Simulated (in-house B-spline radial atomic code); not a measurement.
**Th: excited configurations**

Aim: the energies of several excited configurations of Th above a reference configuration, each from its own self-consistent run.

The numbers are computed with in-house B-spline radial atomic code version 1 (scalar-relativistic (spin-free one-electron X2C) r2SCAN0, spin-polarised, spherical density, exact exchange averaged over the configuration, Fermi nucleus, basis-set limit), except any that are marked as measured or tabulated.

### 1 The atom as given

| Quantity | Value |
| --- | --- |
| element | thorium (Z = 90) |
| charge | 0 |
| electrons | 90 |
| configuration | [Rn] 6d2 7s2 |
| Hamiltonian | scalar-relativistic (X2C) |
| nucleus | Fermi, rms radius 5.785 fm |

Outer shells as boxes (Hund's rule):

[Rn] 6d2 7s2
```
[Rn] core
6d [↑ ][↑ ][  ][  ][  ]
7s [↑↓]
```

Where spins are not typed, each open shell is filled with up spins first.

### 2 The reference configuration

Settings of the run:

```ini
Z = 90
electrons = 90.0
configuration = [Rn] 6d2 7s2
hamiltonian = x2c
method = r2scan0
spin_polarised = True
nucleus = fermi
rms_radius = 5.7848
mass_number = 232
atomic_mass = 232.038053606
speed_of_light = 137.035999084
exact_exchange = averaged over the configuration
```

Run with:

```
> python run_scf.py task.json out
```

task.json lists these runs, among others, and the program works through them in turn.

Results of the run (chosen fields of its result record, rounded):

```text
{
  "status": "converged",
  "scf [iteration, energy, orbital gradient]": [
    [1, -26455.2079277, 0.217],
    [2, -26455.2286823, 0.00258],
    [3, -26455.2288659, 0.00145],
    [4, -26455.2288956, 0.00083],
    [5, -26455.2289151, 0.000306],
    [6, -26455.228918, 0.000108],
    [7, -26455.2289185, 4.39e-05],
    [8, -26455.2289185, 4.96e-06],
    [9, -26455.2289185, 1.28e-06],
    [10, -26455.2289185, 5.42e-07]
  ],
  "energy [hartree]": {"total": -26455.2289185, "kinetic": 32034.3454194, "nuclear": -67958.0877747, "coulomb": 9933.97700893, "exact_exchange": -114.642036357, "xc": -350.821535822},
  "orbitals [hartree, bohr; first row names the columns]": [
    ["name", "occ", "eps", "<r>", "<r^2>", "<1/r>", "r_max"],
    ["1s up", 1.0, -4033.1566, 0.013175, 0.00024992, 135.34, 0.0073863],
    ["1s down", 1.0, -4033.1569, 0.013175, 0.00024992, 135.34, 0.0073863],
    ["2s up", 1.0, -750.18965, 0.058217, 0.004089, 32.3, 0.049722],
    ["2s down", 1.0, -750.18788, 0.058217, 0.004089, 32.3, 0.049722],
    ["2p up", 3.0, -632.6585, 0.054062, 0.003599, 24.05, 0.041589],
    ["2p down", 3.0, -632.65708, 0.054061, 0.003599, 24.05, 0.041589],
    ["3s up", 1.0, -189.22006, 0.15196, 0.02659, 11.444, 0.14129],
    ["3s down", 1.0, -189.21971, 0.15196, 0.02659, 11.444, 0.14129],
    ["3p up", 3.0, -156.02915, 0.15524, 0.028091, 9.2891, 0.14279],
    ["3p down", 3.0, -156.02874, 0.15524, 0.02809, 9.2891, 0.14279],
    ["3d up", 5.0, -124.07084, 0.14219, 0.02365, 8.4252, 0.11707],
    ["3d down", 5.0, -124.06963, 0.14219, 0.02365, 8.4251, 0.11707],
    ["4s up", 1.0, -48.227465, 0.33154, 0.12418, 4.7904, 0.31549],
    ["4s down", 1.0, -48.226292, 0.33154, 0.12419, 4.7903, 0.31549],
    ["4p up", 3.0, -37.230555, 0.35453, 0.1429, 4.0355, 0.33452],
    ["4p down", 3.0, -37.229589, 0.35453, 0.1429, 4.0355, 0.33452],
    ["4d up", 5.0, -25.147717, 0.37036, 0.15799, 3.5846, 0.33936],
    ["4d down", 5.0, -25.146196, 0.37036, 0.15799, 3.5845, 0.33936],
    ["5s up", 1.0, -10.785022, 0.70059, 0.54841, 2.0603, 0.66234],
    ["5s down", 1.0, -10.779979, 0.70066, 0.54856, 2.0603, 0.6623],
    ["5p up", 3.0, -7.3890919, 0.78345, 0.68861, 1.7395, 0.73105],
    ["5p down", 3.0, -7.3843204, 0.78369, 0.6891, 1.739, 0.73107],
    ["4f up", 7.0, -12.489078, 0.37047, 0.16115, 3.2177, 0.29719],
    ["4f down", 7.0, -12.487747, 0.37045, 0.16113, 3.2177, 0.29719],
    ["5d up", 5.0, -3.5074343, 0.92988, 0.9824, 1.4204, 0.83446],
    ["5d down", 5.0, -3.5033917, 0.93014, 0.98273, 1.4197, 0.83476],
    ["6s up", 1.0, -1.8132459, 1.5562, 2.7064, 0.86007, 1.425],
    ["6s down", 1.0, -1.8008053, 1.5434, 2.6589, 0.86789, 1.4205],
    ["6p up", 3.0, -0.96203746, 1.8924, 4.0309, 0.68404, 1.6817],
    ["6p down", 3.0, -0.9272046, 1.8628, 3.9028, 0.69669, 1.6678],
    ["6d up", 2.0, -0.16146261, 3.0781, 11.084, 0.41749, 2.4298],
    ["7s up", 1.0, -0.19763089, 4.0057, 18.066, 0.31773, 3.5114],
    ["7s down", 1.0, -0.16547653, 4.3042, 20.913, 0.29132, 3.6859]
  ],
  "sum_r [bohr^k]": {"-1": 793.2217, "1": 59.03843, "2": 110.7993}
}
```

Wall time 1.1 s (1 thread, shared host).

Meta-GGA runs start from a PBE run whose iterations are not counted.

### 3 Run with [Rn] 6d2 7s1 7p1

Settings: those of step 2 with these lines changed.

```diff
@@ -2,3 +2,3 @@
 electrons = 90.0
-configuration = [Rn] 6d2 7s2
+configuration = [Rn] 6d2 7s1 7p1
 hamiltonian = x2c
```

Result record:

```text
{
  "status": "converged",
  "scf [iteration, energy, orbital gradient]": [
    [1, -26455.1396724, 0.217],
    [2, -26455.1602169, 0.00257],
    [3, -26455.1603276, 0.00143],
    [4, -26455.1603354, 0.000702],
    [5, -26455.1603377, 5.2e-05],
    [6, -26455.1603378, 2.29e-05],
    [7, -26455.1603378, 4.11e-06],
    [8, -26455.1603378, 8.09e-07]
  ],
  "energy [hartree]": {"total": -26455.1603378, "kinetic": 32034.1895336, "nuclear": -67954.3604152, "coulomb": 9930.45811848, "exact_exchange": -114.629508511, "xc": -350.81806617},
  "orbitals [hartree, bohr; first row names the columns]": [
    ["name", "occ", "eps", "<r>"],
    ["1s up", 1.0, -4033.1966, 0.013175],
    ["1s down", 1.0, -4033.196, 0.013175],
    ["2s up", 1.0, -750.22906, 0.058217],
    ["2s down", 1.0, -750.2269, 0.058217],
    ["2p up", 3.0, -632.69792, 0.054062],
    ["2p down", 3.0, -632.69616, 0.054061],
    ["3s up", 1.0, -189.25963, 0.15196],
    ["3s down", 1.0, -189.25878, 0.15196],
    ["3p up", 3.0, -156.06875, 0.15524],
    ["3p down", 3.0, -156.06795, 0.15524],
    ["3d up", 5.0, -124.11038, 0.14219],
    ["3d down", 5.0, -124.10888, 0.14219],
    ["4s up", 1.0, -48.267278, 0.33154],
    ["4s down", 1.0, -48.265125, 0.33154],
    ["4p up", 3.0, -37.270383, 0.35453],
    ["4p down", 3.0, -37.268634, 0.35453],
    ["4d up", 5.0, -25.18749, 0.37036],
    ["4d down", 5.0, -25.185249, 0.37036],
    ["5s up", 1.0, -10.825258, 0.70057],
    ["5s down", 1.0, -10.818228, 0.70068],
    ["5p up", 3.0, -7.4292258, 0.78345],
    ["5p down", 3.0, -7.4229172, 0.78361],
    ["4f up", 7.0, -12.528834, 0.37047],
    ["4f down", 7.0, -12.526841, 0.37045],
    ["5d up", 5.0, -3.5477311, 0.93003],
    ["5d down", 5.0, -3.5414384, 0.92996],
    ["6s up", 1.0, -1.8555874, 1.5546],
    ["6s down", 1.0, -1.8365544, 1.5456],
    ["6p up", 3.0, -1.0029338, 1.8893],
    ["6p down", 3.0, -0.96330052, 1.8518],
    ["6d up", 2.0, -0.20038175, 3.0603],
    ["7s up", 1.0, -0.24151721, 3.9871],
    ["7p up", 1.0, -0.099778523, 5.3894]
  ],
  "sum_r [bohr^k]": {"-1": 793.1795, "1": 60.02763, "2": 122.0303},
  "energy_minus_base [hartree]": 0.0685807409
}
```

Wall time 0.89 s (1 thread, shared host).

energy_minus_base is the energy less that of the reference run.

### 4 Run with [Rn] 6d2 7s1 8p1

Settings: those of step 3 with these lines changed.

```diff
@@ -2,3 +2,3 @@
 electrons = 90.0
-configuration = [Rn] 6d2 7s1 7p1
+configuration = [Rn] 6d2 7s1 8p1
 hamiltonian = x2c
```

Result record:

```text
{
  "status": "converged",
  "scf [iteration, energy, orbital gradient]": [
    [1, -26455.0518857, 0.217],
    [2, -26455.0727675, 0.00257],
    [3, -26455.0728578, 0.00139],
    [4, -26455.0728709, 0.000692],
    [5, -26455.0728765, 6.86e-05],
    [6, -26455.0728769, 1.96e-05],
    [7, -26455.0728769, 5.79e-06],
    [8, -26455.072877, 1.24e-06],
    [9, -26455.072877, 5.18e-07]
  ],
  "energy [hartree]": {"total": -26455.072877, "kinetic": 32034.1100081, "nuclear": -67946.1095179, "coulomb": 9922.30920532, "exact_exchange": -114.620627084, "xc": -350.761945475},
  "orbitals [hartree, bohr; first row names the columns]": [
    ["name", "occ", "eps", "<r>"],
    ["1s up", 1.0, -4033.2884, 0.013175],
    ["1s down", 1.0, -4033.288, 0.013175],
    ["2s up", 1.0, -750.32055, 0.058217],
    ["2s down", 1.0, -750.31825, 0.058217],
    ["2p up", 3.0, -632.78933, 0.054062],
    ["2p down", 3.0, -632.7876, 0.054061],
    ["3s up", 1.0, -189.35092, 0.15196],
    ["3s down", 1.0, -189.35009, 0.15196],
    ["3p up", 3.0, -156.15998, 0.15524],
    ["3p down", 3.0, -156.15927, 0.15524],
    ["3d up", 5.0, -124.20166, 0.14219],
    ["3d down", 5.0, -124.20015, 0.14219],
    ["4s up", 1.0, -48.358526, 0.33154],
    ["4s down", 1.0, -48.356422, 0.33154],
    ["4p up", 3.0, -37.361558, 0.35453],
    ["4p down", 3.0, -37.359932, 0.35452],
    ["4d up", 5.0, -25.278733, 0.37036],
    ["4d down", 5.0, -25.276529, 0.37036],
    ["5s up", 1.0, -10.916421, 0.70058],
    ["5s down", 1.0, -10.909434, 0.70067],
    ["5p up", 3.0, -7.5203753, 0.78345],
    ["5p down", 3.0, -7.5140825, 0.7836],
    ["4f up", 7.0, -12.620063, 0.37047],
    ["4f down", 7.0, -12.618118, 0.37045],
    ["5d up", 5.0, -3.6387898, 0.92991],
    ["5d down", 5.0, -3.6325788, 0.92996],
    ["6s up", 1.0, -1.9452285, 1.5559],
    ["6s down", 1.0, -1.9275967, 1.5451],
    ["6p up", 3.0, -1.0943595, 1.8923],
    ["6p down", 3.0, -1.0537109, 1.8502],
    ["6d up", 2.0, -0.28774922, 2.9271],
    ["7s up", 1.0, -0.3125262, 3.7595],
    ["8p up", 1.0, -0.041068861, 13.182]
  ],
  "sum_r [bohr^k]": {"-1": 793.088, "1": 67.33088, "2": 275.8507},
  "energy_minus_base [hartree]": 0.156041582
}
```

Wall time 2.1 s (1 thread, shared host).

[end of part 1 of 2]
